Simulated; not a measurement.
# Bi2PO6: what a guessed cell relaxes into, part 2 of 2

Where does this trial cell of Bi2PO6 go when cell and atoms are let free?

DFT PBE, scalar-relativistic, plane waves, PAW.

## Step 4: Full relaxation

The end of the coarse run is made exact in the group found at a tolerance of 0.06 Å and reduced to its primitive cell.

input.yaml reads:

```yaml
crystal:
  lattice:
    - [0.0, 3.7448695371, 3.7448695371]
    - [3.7448695371, 0.0, 3.7448695371]
    - [3.7448695371, 3.7448695371, 0.0]
  atoms:
    - { symbol: Bi, position: [0.25, 0.25, 0.25] }
    - { symbol: Bi, position: [0.75, 0.75, 0.75] }
    - { symbol: P, position: [0.0, 0.0, 0.0] }
    - { symbol: O, position: [0.7725065196, 0.2274934804, 0.2274934804] }
    - { symbol: O, position: [0.2274934804, 0.7725065196, 0.2274934804] }
    - { symbol: O, position: [0.2274934804, 0.7725065196, 0.7725065196] }
    - { symbol: O, position: [0.7725065196, 0.2274934804, 0.7725065196] }
    - { symbol: O, position: [0.2274934804, 0.2274934804, 0.7725065196] }
    - { symbol: O, position: [0.7725065196, 0.7725065196, 0.2274934804] }
basis:
  ecutwfc: 420
kpoints:
  mp_grid: { grid: [10, 10, 10] }
hamiltonian:
  xc: pbe
scf:
  occupations: { method: gaussian, width: 0.1 }
output:
  forces: true
  stress: true
  eigenvalues: true
  write_density: true
  write_potential: true
  elf: true
  volumetric_format: npy
relax:
  adjacent_minimum: "off"
  f_tol: 0.01
  max_steps: 80
  cell: { stress_tol: 0.05 }
```

Run with:

```console
$ dft run input.yaml --threads 1 --pin off --max-ram 2048MiB --backend cpu --events-out ev --progress --plain --runs-dir out
```

What it wrote:

```text
Warning: RAYON_NUM_THREADS=1 ignored (pool sized by the plan → 1); use --threads N
[... 10 set-up lines as earlier in the session ...]
Crystal: 9 atoms, lattice volume = 105.036 Å³
Basis set: ecut = 420 eV, 2085 PW (Γ), exchange–correlation on 72×72×72 points (8 copies of the dense FFT grid, shifted against one another)
Bands: 45, of which v1, the nominal top of the filled ones, is band 36 counted from 1 (35 counted from 0)
[... 1 set-up line as earlier in the session ...]
Space group: Fm-3m (ITA 225), of the structure as read, at distance tolerance 4.7e-5 Å
k-points: 47 of 1000
[... 10 set-up lines as earlier in the session ...]
SCF iter   1: F=—  HF=-28949.647075 eV  |F-HF|=—  |Δ(HF+E_count)|=         —  Δρ=4.81e-3  dr2=2.34e-2  ethr=1.77e-3  ⟨swp⟩=11.3  Hψ=10694  notcnv=0
preconditioner: auto → LDOS  [metal: Δε(μ)=0.003 eV  Ē_g=17.643 eV  σ=0.100 eV  W_gap=0.02  n_scr=26 (ndim 8)  ℏωp=30.5 eV  f_vac=0.015  D(μ)=5.64/eV (n_scr^D=58)  β→1.0]
SCF iter   2: F=—  HF=-28949.642050 eV  |F-HF|=—  |Δ(HF+E_count)|=   5.02e-3  Δρ=2.83e-3  dr2=5.69e-3  ethr=3.30e-5  ⟨swp⟩=2.2  Hψ=3742  notcnv=0  defer=13
SCF iter   3: F=—  HF=-28949.641042 eV  |F-HF|=—  |Δ(HF+E_count)|=   1.01e-3  Δρ=3.60e-4  dr2=1.32e-4  ethr=8.01e-6  ⟨swp⟩=2.0  Hψ=3169  notcnv=0  defer=13
SCF iter   4: F=—  HF=-28949.641037 eV  |F-HF|=—  |Δ(HF+E_count)|=   4.85e-6  Δρ=8.87e-5  dr2=8.64e-6  ethr=1.86e-7  ⟨swp⟩=2.0  Hψ=3191  notcnv=0  defer=13
SCF iter   5: F=—  HF=-28949.641041 eV  |F-HF|=—  |Δ(HF+E_count)|=   4.15e-6  Δρ=2.10e-5  dr2=1.96e-7  ethr=1.22e-8  ⟨swp⟩=2.1  Hψ=3150  notcnv=0  defer=13
SCF iter   6: F=-28949.641041 eV  HF=-28949.641041 eV  |F-HF|=7.00e-9  |Δ(HF+E_count)|=   3.02e-7  Δρ=3.52e-6  dr2=4.56e-9  ethr=1.41e-10  ⟨swp⟩=17.0  Hψ=18971  notcnv=0
SCF 1 converged in 6 iterations: F = -28949.641041 eV  dr2 = 4.56e-9
relax step   1: F+E_penalty+E_count = -28949.64104130 eV  Δ(F+E_penalty+E_count) = +0.000e0 eV  max|allowed force component| = 2.254e-3 eV/Å  Δτ_max = 0.0000 Å  P = +0.166 GPa  Ω = 105.036 Å³  (6 SCF iters, dr2 threshold 1.00e-7 eV, accepted)
Crystal: 9 atoms, lattice volume = 105.414 Å³
[... 2 set-up lines as earlier in the session ...]
iter 1 solved again at ethr=9.06e-8 eV; its pass at ethr=3.10e-3 eV (dr2=6.43e-5 eV) is discarded
SCF iter   1: F=—  HF=-28949.639242 eV  |F-HF|=—  |Δ(HF+E_count)|=         —  Δρ=3.21e-4  dr2=6.68e-5  ethr=9.06e-8  ⟨swp⟩=3.0  Hψ=10164  notcnv=0
preconditioner: auto → LDOS  [metal: Δε(μ)=0.003 eV  Ē_g=17.634 eV  σ=0.100 eV  W_gap=0.01  n_scr=26 (ndim 8)  ℏωp=30.5 eV  f_vac=0.019  D(μ)=5.72/eV (n_scr^D=58)  β→1.0]
SCF iter   2: F=—  HF=-28949.639246 eV  |F-HF|=—  |Δ(HF+E_count)|=   3.97e-6  Δρ=1.45e-4  dr2=1.90e-5  ethr=9.06e-8  ⟨swp⟩=2.0  Hψ=3776  notcnv=0
SCF iter   3: F=—  HF=-28949.639240 eV  |F-HF|=—  |Δ(HF+E_count)|=   6.17e-6  Δρ=3.31e-5  dr2=1.32e-6  ethr=2.68e-8  ⟨swp⟩=2.0  Hψ=3716  notcnv=0
SCF iter   4: F=-28949.639240 eV  HF=-28949.639240 eV  |F-HF|=1.27e-8  |Δ(HF+E_count)|=   3.03e-7  Δρ=6.18e-6  dr2=2.88e-8  ethr=9.65e-11  ⟨swp⟩=11.1  Hψ=17890  notcnv=0
SCF 2 converged in 4 iterations: F = -28949.639240 eV  dr2 = 2.88e-8
relax step   2: F+E_penalty+E_count = -28949.63923952 eV  Δ(F+E_penalty+E_count) = +1.802e-3 eV  max|allowed force component| = 1.481e-2 eV/Å  Δτ_max = 0.0020 Å  P = -0.233 GPa  Ω = 105.414 Å³  energy of the carried Pulay correction = -1.645e-3 eV  (4 SCF iters, dr2 threshold 6.85e-8 eV, rejected (line search))
Crystal: 9 atoms, lattice volume = 105.176 Å³
iter 1 solved again at ethr=3.37e-8 eV; its pass at ethr=3.10e-3 eV (dr2=2.39e-5 eV) is discarded
SCF iter   1: F=—  HF=-28949.640521 eV  |F-HF|=—  |Δ(HF+E_count)|=         —  Δρ=2.00e-4  dr2=2.48e-5  ethr=3.37e-8  ⟨swp⟩=3.1  Hψ=10185  notcnv=0
preconditioner: auto → LDOS  [metal: Δε(μ)=0.003 eV  Ē_g=17.640 eV  σ=0.100 eV  W_gap=0.02  n_scr=26 (ndim 8)  ℏωp=30.5 eV  f_vac=0.016  D(μ)=5.70/eV (n_scr^D=58)  β→1.0]
SCF iter   2: F=—  HF=-28949.640528 eV  |F-HF|=—  |Δ(HF+E_count)|=   6.32e-6  Δρ=8.83e-5  dr2=7.47e-6  ethr=3.37e-8  ⟨swp⟩=2.0  Hψ=3769  notcnv=0
SCF iter   3: F=—  HF=-28949.640499 eV  |F-HF|=—  |Δ(HF+E_count)|=   2.88e-5  Δρ=2.03e-5  dr2=4.96e-7  ethr=1.05e-8  ⟨swp⟩=2.0  Hψ=3715  notcnv=0
SCF iter   4: F=—  HF=-28949.640511 eV  |F-HF|=—  |Δ(HF+E_count)|=   1.19e-5  Δρ=3.67e-6  dr2=1.02e-8  ethr=6.99e-10  ⟨swp⟩=2.0  Hψ=3055  notcnv=0
SCF iter   5: F=—  HF=-28949.640511 eV  |F-HF|=—  |Δ(HF+E_count)|=   1.04e-9  Δρ=1.09e-6  dr2=8.81e-10  ethr=1.44e-11  ⟨swp⟩=2.0  Hψ=3697  notcnv=0
SCF iter   6: F=-28949.640511 eV  HF=-28949.640511 eV  |F-HF|=3.64e-11  |Δ(HF+E_count)|=  9.82e-11  Δρ=1.82e-7  dr2=1.15e-11  ethr=1.00e-12  ⟨swp⟩=9.7  Hψ=13070  notcnv=0
SCF 3 converged in 6 iterations: F = -28949.640511 eV  dr2 = 1.15e-11
relax step   3: F+E_penalty+E_count = -28949.64051072 eV  Δ(F+E_penalty+E_count) = +5.306e-4 eV  max|allowed force component| = 2.303e-3 eV/Å  Δτ_max = 0.0007 Å  P = +0.011 GPa  Ω = 105.176 Å³  energy of the carried Pulay correction = -6.074e-4 eV  (6 SCF iters, accepted)
Initial wavefunctions: pseudopotential atomic-orbital guess (no wavefunctions were taken with the density)
iter 1 solved again at ethr=1.89e-7 eV; its pass at ethr=3.10e-3 eV (dr2=1.35e-4 eV) is discarded
SCF iter   1: F=—  HF=-28949.640895 eV  |F-HF|=—  |Δ(HF+E_count)|=         —  Δρ=9.34e-5  dr2=2.05e-7  ethr=1.89e-7  ⟨swp⟩=4.1  Hψ=17167  notcnv=0
preconditioner: auto → LDOS  [metal: Δε(μ)=0.003 eV  Ē_g=17.640 eV  σ=0.100 eV  W_gap=0.02  n_scr=26 (ndim 8)  ℏωp=30.5 eV  f_vac=0.017  D(μ)=5.70/eV (n_scr^D=58)  β→1.0]
SCF iter   2: F=—  HF=-28949.641012 eV  |F-HF|=—  |Δ(HF+E_count)|=   1.17e-4  Δρ=5.34e-6  dr2=1.80e-8  ethr=2.89e-10  ⟨swp⟩=2.9  Hψ=4339  notcnv=0
SCF iter   3: F=—  HF=-28949.641012 eV  |F-HF|=—  |Δ(HF+E_count)|=   3.87e-9  Δρ=2.29e-6  dr2=3.47e-9  ethr=2.53e-11  ⟨swp⟩=2.0  Hψ=3846  notcnv=0
SCF iter   4: F=—  HF=-28949.641012 eV  |F-HF|=—  |Δ(HF+E_count)|=  4.47e-10  Δρ=5.79e-7  dr2=2.04e-10  ethr=4.89e-12  ⟨swp⟩=3.0  Hψ=4376  notcnv=0
SCF iter   5: F=-28949.641012 eV  HF=-28949.641012 eV  |F-HF|=2.55e-11  |Δ(HF+E_count)|=  2.18e-11  Δρ=1.18e-7  dr2=7.40e-12  ethr=1.00e-12  ⟨swp⟩=10.5  Hψ=12506  notcnv=0
SCF 4 converged in 5 iterations: F = -28949.641012 eV  dr2 = 7.40e-12
relax step   4: F+E_penalty+E_count = -28949.64101171 eV  Δ(F+E_penalty+E_count) = -5.010e-4 eV  max|allowed force component| = 2.351e-3 eV/Å  Δτ_max = 0.0000 Å  P = +0.022 GPa  Ω = 105.176 Å³  stress off target by 2.21e-2 GPa  SCF on the basis re-selected at this cell (its energy is not comparable with the rows above)  (5 SCF iters)
basis re-selected at this cell: Δ(F+E_penalty+E_count) = -5.010e-4 eV, ΔP = +0.011 GPa vs the last step (what re-selecting the basis moved, of the pressure what is left beyond the Pulay correction that the steps carried, after the strain that the cell walked since its last selection, with what the two solves' SCF thresholds leave and, on support functions, any second-order correction that the steps lacked; it is no measure of the basis error at this ecutwfc). This SCF's stress stands 2.21e-2 GPa from its target on what of the cell is left free (relax.cell.stress_tol is 5.00e-2 GPa) and its largest allowed force component is 2.35e-3 eV/Å (relax.f_tol is 1.00e-2 eV/Å): within both
SCF converged after 5 iterations
Free energy (F): -28949.641012 eV
Harris-Foulkes:  -28949.641012 eV  (|F-HF|=2.55e-11)
Internal energy: -28949.612528 eV  (E = F + TS)
E sigma→0 (E₀):  -28949.626770 eV
Entropy (-TS):   -0.028484 eV (-3.165 meV/atom)
Fermi energy:    10.206703 eV
--- Per-component energies (eV) ---
  E_band       = -70.843481
  E_kinetic    = 1734.789863
  E_local      = -4305.809987  (includes V_loc(G=0)·N_el)
  E_nonlocal   = 1446.137956
  E_hartree    = 1384.213846
  E_xc         = -813.502818
  E_vxc        = -922.596683  (∫ρ·V_xc dr)
  E_paw        = -22840.696369  (= ΣΔE_a)
  E_vpaw       = -791.805750  (= ΣTr[D̂ρ^β])
  E_aug_tail   = 0.013547  (compensation charges beyond the density's cutoff)
  E_ewald      = -5554.758567
  E_smearing   = -0.028484  (= −TS)
  E_closure    = -0.000000  (closes the sum)
  Σ components = -28949.641012   (vs F -28949.641012, Δ=0.00e0)
--- Forces (eV/Å), atoms counted from 1 ---
  atom   1  Bi    -0.00000000    -0.00000000    -0.00000000
  atom   2  Bi    -0.00000000     0.00000000     0.00000000
  atom   3  P     -0.00000000    -0.00000000    -0.00000000
  atom   4  O      0.00235115    -0.00000000     0.00000000
  atom   5  O      0.00000000     0.00235115     0.00000000
  atom   6  O     -0.00235115     0.00000000    -0.00000000
  atom   7  O     -0.00000000    -0.00235115    -0.00000000
  atom   8  O      0.00000000     0.00000000     0.00235115
  atom   9  O     -0.00000000     0.00000000    -0.00235115
  max |Σ_I F_I| component: 3.76e-17 eV/Å
--- Stress (GPa, compression-positive) ---
        0.022095      -0.000000       0.000000
       -0.000000       0.022095      -0.000000
        0.000000      -0.000000       0.022095
  P = ⅓ Tr σ = 0.0221 GPa (0.221 kbar)
--- Band table (eV; the first three rows and the last of 47) ---
  k-point 0: bands = ["-12.1058", "-12.1058", "-12.1058", "-12.1043", "-12.1043", "-11.9878", "-11.9878", "-11.9878", "-11.9686", "-11.9686", "-10.6592", "-7.2941", "-7.2941", "-7.2941", "-6.0283", "-6.0283", "-0.0844", "1.7732", "3.6621", "4.2576", "4.2576", "4.2576", "4.4069", "4.4069", "4.4069", "8.8741", "8.8741", "8.8741", "8.8764", "8.8764", "8.8764", "8.8895", "8.8895", "10.3835", "10.3835", "10.3835", "16.0266", "16.0266", "16.0266", "16.8600", "16.8600", "16.8600", "17.2398", "20.2569", "20.2569"]
  k-point 1: bands = ["-12.1065", "-12.1035", "-12.1035", "-12.0987", "-12.0987", "-11.9894", "-11.9892", "-11.9892", "-11.9714", "-11.9714", "-10.6267", "-7.3516", "-7.2977", "-7.2977", "-6.0436", "-6.0436", "-0.0321", "1.5565", "3.4904", "4.3215", "4.3215", "4.4840", "4.4840", "4.5228", "4.6810", "8.7046", "8.7046", "8.8382", "8.8382", "8.8801", "8.8998", "8.9560", "8.9560", "10.3351", "10.3351", "10.3535", "15.8199", "16.0048", "16.0048", "16.5217", "16.7237", "16.7237", "17.3805", "20.5071", "20.5071"]
  k-point 2: bands = ["-12.1071", "-12.0944", "-12.0944", "-12.0858", "-12.0858", "-11.9949", "-11.9936", "-11.9936", "-11.9799", "-11.9799", "-10.5367", "-7.5057", "-7.3067", "-7.3067", "-6.0838", "-6.0838", "0.0874", "1.1772", "3.2242", "4.5119", "4.5119", "4.6896", "4.6896", "4.7114", "5.5571", "8.3598", "8.3598", "8.7029", "8.7029", "8.9546", "8.9651", "9.0367", "9.0367", "10.2139", "10.2139", "10.2702", "15.2748", "15.6743", "15.9437", "15.9437", "16.4359", "16.4359", "17.7263", "21.1215", "21.1215"]
  k-point 46: bands = ["-12.1392", "-12.0631", "-12.0529", "-12.0478", "-12.0202", "-12.0187", "-12.0122", "-12.0049", "-11.9956", "-11.9951", "-10.1250", "-7.6838", "-7.6240", "-7.5994", "-6.3036", "-6.1352", "0.3778", "0.5719", "2.6663", "5.0913", "5.2882", "5.4029", "6.4392", "6.5389", "6.6454", "7.0663", "7.4343", "8.3988", "8.4228", "8.6333", "8.8661", "8.9762", "9.5452", "9.6670", "9.9368", "10.0770", "13.3963", "14.4110", "14.6078", "15.2729", "15.3078", "15.4994", "19.2575", "21.8645", "22.6717"]
--- Relaxed structure (3 steps of the walk, 2 accepted, 1 SCFs on fresh bases) ---
  F+E_penalty+E_count = -28949.64101171 eV   max|allowed force component| = 2.351e-3 eV/Å   (the final SCF, on the basis selected at the relaxed cell)
  cell:  # Å, volume = 105.1758 Å³
    - [5.09537203289559e-35, 3.746525301606903, 3.746525301606903]
    - [3.746525301606903, 1.9107645123358464e-35, 3.746525301606903]
    - [3.746525301606903, 3.746525301606903, -6.369215041119488e-36]
  atoms:
    - { symbol: Bi, position: [0.25, 0.25, 0.25] }
    - { symbol: Bi, position: [0.7500000000000001, 0.7500000000000001, 0.7500000000000001] }
    - { symbol: P, position: [1.6084259659848346e-21, -1.6084259659848346e-21, -1.6084259659848361e-21] }
    - { symbol: O, position: [0.7725987432548524, 0.22740125674514777, 0.22740125674514777] }
    - { symbol: O, position: [0.22740125674514777, 0.7725987432548524, 0.22740125674514777] }
    - { symbol: O, position: [0.22740125674514788, 0.7725987432548523, 0.7725987432548523] }
    - { symbol: O, position: [0.7725987432548523, 0.22740125674514788, 0.7725987432548523] }
    - { symbol: O, position: [0.2274012567451478, 0.2274012567451478, 0.7725987432548524] }
    - { symbol: O, position: [0.7725987432548523, 0.7725987432548523, 0.22740125674514788] }
```

It took 65 s on 1 thread of Arm Neoverse V1, shared host; peak memory 0.48 GiB.

Relaxation path:

```csv
step,energy from step 1 (eV/cell),largest force component (eV/Å),pressure (GPa),volume (Å³)
1,0.0000,0.0023,0.17,105.04
2,0.0018,0.0148,-0.23,105.41
3,0.0005,0.0023,0.01,105.18
4,0.0000,0.0024,0.02,105.18
```

Step 1 is the start. Step 4 repeats the geometry before it on a plane-wave basis chosen anew for that cell, so its energy need not be comparable with the rows above. Step 2 was tried and not accepted.

Lengths and angles in the start's conventional setting:

|  | before | after | change |
| --- | --- | --- | --- |
| a (Å) | 7.490 | 7.493 | 0.0 % |
| b (Å) | 7.490 | 7.493 | 0.0 % |
| c (Å) | 7.490 | 7.493 | 0.0 % |
| volume (Å³/atom) | 11.67 | 11.69 | +0.1 % |
| shortest distance (Å) | 1.704 | 1.704 | 0.0 % |
| space group (0.01 Å) | Fm-3m | Fm-3m | same |

The run keeps the 48 symmetry operations of the start, so it could not have lowered the symmetry.

Axes a, b and c in the maps are those of this run's conventional cell (a, b, c = 7.493, 7.493, 7.493 Å).

Density in a lattice plane of the grid's cell (edges 7.49 and 7.49 Å, at 0.000 of the third edge), which holds P and O.

Ten even steps from ' ' (0.01 e/Å³) to '@' (7.10 e/Å³):
```
    ....--**++::                  ::++**--....  
....      ....                      ....      ..
--::..                                      ..::
@@**::                ::--::                ::**
@@**::              ::**@@**::              ::**
--::                ::**@@**::                ::
                    ..::--::..                  
            ....      ......      ....          
          ::++**--....      ....--**++::        
        ..==@@@@++::..      ..::++@@@@==..      
          ::++**--....      ....--**++::        
            ....      ......      ....          
                    ..::--::..                  
--::                ::**@@**::                ::
@@**::              ::**@@**::              ::**
@@**::                ::--::                ::**
--::..                                      ..::
....      ....                      ....      ..
    ....--**++::                  ::++**--....  
    ..::++@@@@==..              ..==@@@@++::..  
```
Columns run along the first of these edges and rows up along the second, over one cell in 24 and 20 even steps from the bottom left corner. Atoms in the plane (fractional): P at (0.00, 0.00), P at (0.50, 0.50), O at (0.23, 1.00), O at (0.73, 0.50), O at (0.27, 0.50), O at (0.77, 1.00), O at (0.00, 0.23), O at (0.50, 0.73), O at (0.00, 0.77), O at (0.50, 0.27).

ELF in the same plane.

Ten even steps from ' ' (0.00) to '@' (0.85):
```
....++%%@@%%@@@@%%--          --%%@@@@%%@@%%++..
@@##--::++%%@@%%==    ......    ==%%@@%%++::--##
@@@@**....::--::    --**##**--    ::--::....**@@
==##%%++..      ..==%%@@@@@@%%==..      ..++%%##
++%%@@**::      ::**@@%%++%%@@**::      ::**@@%%
@@@@%%==..      ..++%%##==##%%++..      ..==%%@@
##**--    ::--::....**@@@@@@**....::--::    --**
....    ==%%@@%%++::--##@@##--::++%%@@%%==    ..
      --%%@@@@%%@@%%++......++%%@@%%@@@@%%--    
      ==%%@@++--%%@@%%      %%@@%%--++@@%%==    
      --%%@@@@%%@@%%++......++%%@@%%@@@@%%--    
....    ==%%@@%%++::--##@@##--::++%%@@%%==    ..
##**--    ::--::....**@@@@@@**....::--::    --**
@@@@%%==..      ..++%%##==##%%++..      ..==%%@@
++%%@@**::      ::**@@%%++%%@@**::      ::**@@%%
==##%%++..      ..==%%@@@@@@%%==..      ..++%%##
@@@@**....::--::    --**##**--    ::--::....**@@
@@##--::++%%@@%%==    ......    ==%%@@%%++::--##
....++%%@@%%@@@@%%--          --%%@@@@%%@@%%++..
    %%@@%%--++@@%%==          ==%%@@++--%%@@%%  
```
Columns run along the first of these edges and rows up along the second, over one cell in 24 and 20 even steps from the bottom left corner. Atoms in the plane (fractional): P at (0.00, 0.00), P at (0.50, 0.50), O at (0.23, 1.00), O at (0.73, 0.50), O at (0.27, 0.50), O at (0.77, 1.00), O at (0.00, 0.23), O at (0.50, 0.73), O at (0.00, 0.77), O at (0.50, 0.27).

Both are smooth fields of the valence electrons: close to the nuclei they are not physical.

The highest ELF values outside the cores: 0.85 on the O–P line, 0.7 Å from O; 0.85 beside O, off the lines to its neighbours, 0.6 Å from O.

## Step 5: Variant: mp_grid.grid [3, 3, 3], dispersion d3bj, eigensolver.kind davidson

input.yaml reads:

```yaml
crystal:
  lattice:
    - [0.0, 3.7465253016, 3.7465253016]
    - [3.7465253016, 0.0, 3.7465253016]
    - [3.7465253016, 3.7465253016, 0.0]
  atoms:
    - { symbol: Bi, position: [0.25, 0.25, 0.25] }
    - { symbol: Bi, position: [0.75, 0.75, 0.75] }
    - { symbol: P, position: [0.0, 0.0, 0.0] }
    - { symbol: O, position: [0.7725987433, 0.2274012567, 0.2274012567] }
    - { symbol: O, position: [0.2274012567, 0.7725987433, 0.2274012567] }
    - { symbol: O, position: [0.2274012567, 0.7725987433, 0.7725987433] }
    - { symbol: O, position: [0.7725987433, 0.2274012567, 0.7725987433] }
    - { symbol: O, position: [0.2274012567, 0.2274012567, 0.7725987433] }
    - { symbol: O, position: [0.7725987433, 0.7725987433, 0.2274012567] }
basis:
  ecutwfc: 420
kpoints:
  mp_grid: { grid: [3, 3, 3] }
hamiltonian:
  xc: pbe
  dispersion: d3bj
scf:
  occupations: { method: gaussian, width: 0.1 }
  eigensolver: { kind: davidson }
output:
  forces: true
  eigenvalues: true
  stress: true
```

Run with:

```console
$ dft run input.yaml --threads 1 --pin off --max-ram 2048MiB --backend cpu --events-out ev --progress --plain --runs-dir out
```

What it wrote, cut to the lines that bear on the results:

```text
Warning: RAYON_NUM_THREADS=1 ignored (pool sized by the plan → 1); use --threads N
[...]
[... 5 set-up lines as earlier in the session ...]
[...]
Crystal: 9 atoms, lattice volume = 105.176 Å³
Basis set: ecut = 420 eV, 2085 PW (Γ), exchange–correlation on 72×72×72 points (8 copies of the dense FFT grid, shifted against one another)
Bands: 45, of which v1, the nominal top of the filled ones, is band 36 counted from 1 (35 counted from 0)
[... 2 set-up lines as earlier in the session ...]
k-points: 4 of 27
[...]
SCF converged after 6 iterations
Free energy (F): -28951.983686 eV
[...]
E sigma→0 (E₀):  -28951.966248 eV
Entropy (-TS):   -0.034875 eV (-3.875 meV/atom)
Fermi energy:    10.140571 eV
[...]
--- Forces (eV/Å), atoms counted from 1 ---
  atom   1  Bi    -0.00000000     0.00000000    -0.00000000
  atom   2  Bi    -0.00000000     0.00000000     0.00000000
  atom   3  P     -0.00000000     0.00000000    -0.00000000
  atom   4  O      0.00854003    -0.00000000     0.00000000
  atom   5  O      0.00000000     0.00854003     0.00000000
  atom   6  O     -0.00854003     0.00000000    -0.00000000
  atom   7  O     -0.00000000    -0.00854003     0.00000000
  atom   8  O     -0.00000000     0.00000000     0.00854003
[...]
--- Stress (GPa, compression-positive) ---
       -3.343139      -0.000000       0.000000
        0.000000      -3.343139       0.000000
        0.000000      -0.000000      -3.343139
  P = ⅓ Tr σ = -3.3431 GPa (-33.431 kbar)
--- Band table (eV) ---
[...]
```

It took 2.2 s on 1 thread of Arm Neoverse V1, shared host; peak memory 0.33 GiB.

| run | ending | energy change | pressure (GPa) | gap (eV) | force (eV/Å) | cycles | time |
| --- | --- | --- | --- | --- | --- | --- | --- |
| step 4 | converged | 0 | 0.0 | 0.00 | 0.00 | - | 65 s |
| variant | converged | -260.3 meV/atom (offset of the dispersion model) | -3.3 | 0.00 | 0.01 | 6 | 2.2 s |

Changing the k-point mesh, dispersion term and solver moves the energy by -260.3 meV/atom, and the pressure goes from 0.0 to -3.3 GPa.

## Step 6: Outcome

The summary covers parts 1 to 2. Changes of volume or cell count from the first structure of part 1.

| quantity | value |
| --- | --- |
| symmetry at the end (tolerance 0.05 Å) | space group Fm-3m (No. 225) |
| conventional cell | a = 7.493 Å, b = 7.493 Å, c = 7.493 Å, α = 90.00°, β = 90.00°, γ = 90.00° |
| volume | 11.69 Å³/atom |
| energy over the elements (uncorrected; H, N, O, F and Cl as molecules), black P | -1.23 eV/atom |
| gap on the mesh | none (metal) |

**Reading.** The space group Fm-3m (No. 225) is kept, and the volume per atom shrinks by 16.0 % from the first guess. A negative formation energy is needed for stability but isn't enough; other structures and compounds were not set against it here. No finished test with a distortion of lower symmetry is shown, so the end may be a saddle point. The runs treat Bi without spin-orbit coupling. The final runs have no spin polarisation, so no magnetic state was tried and one may lie lower.
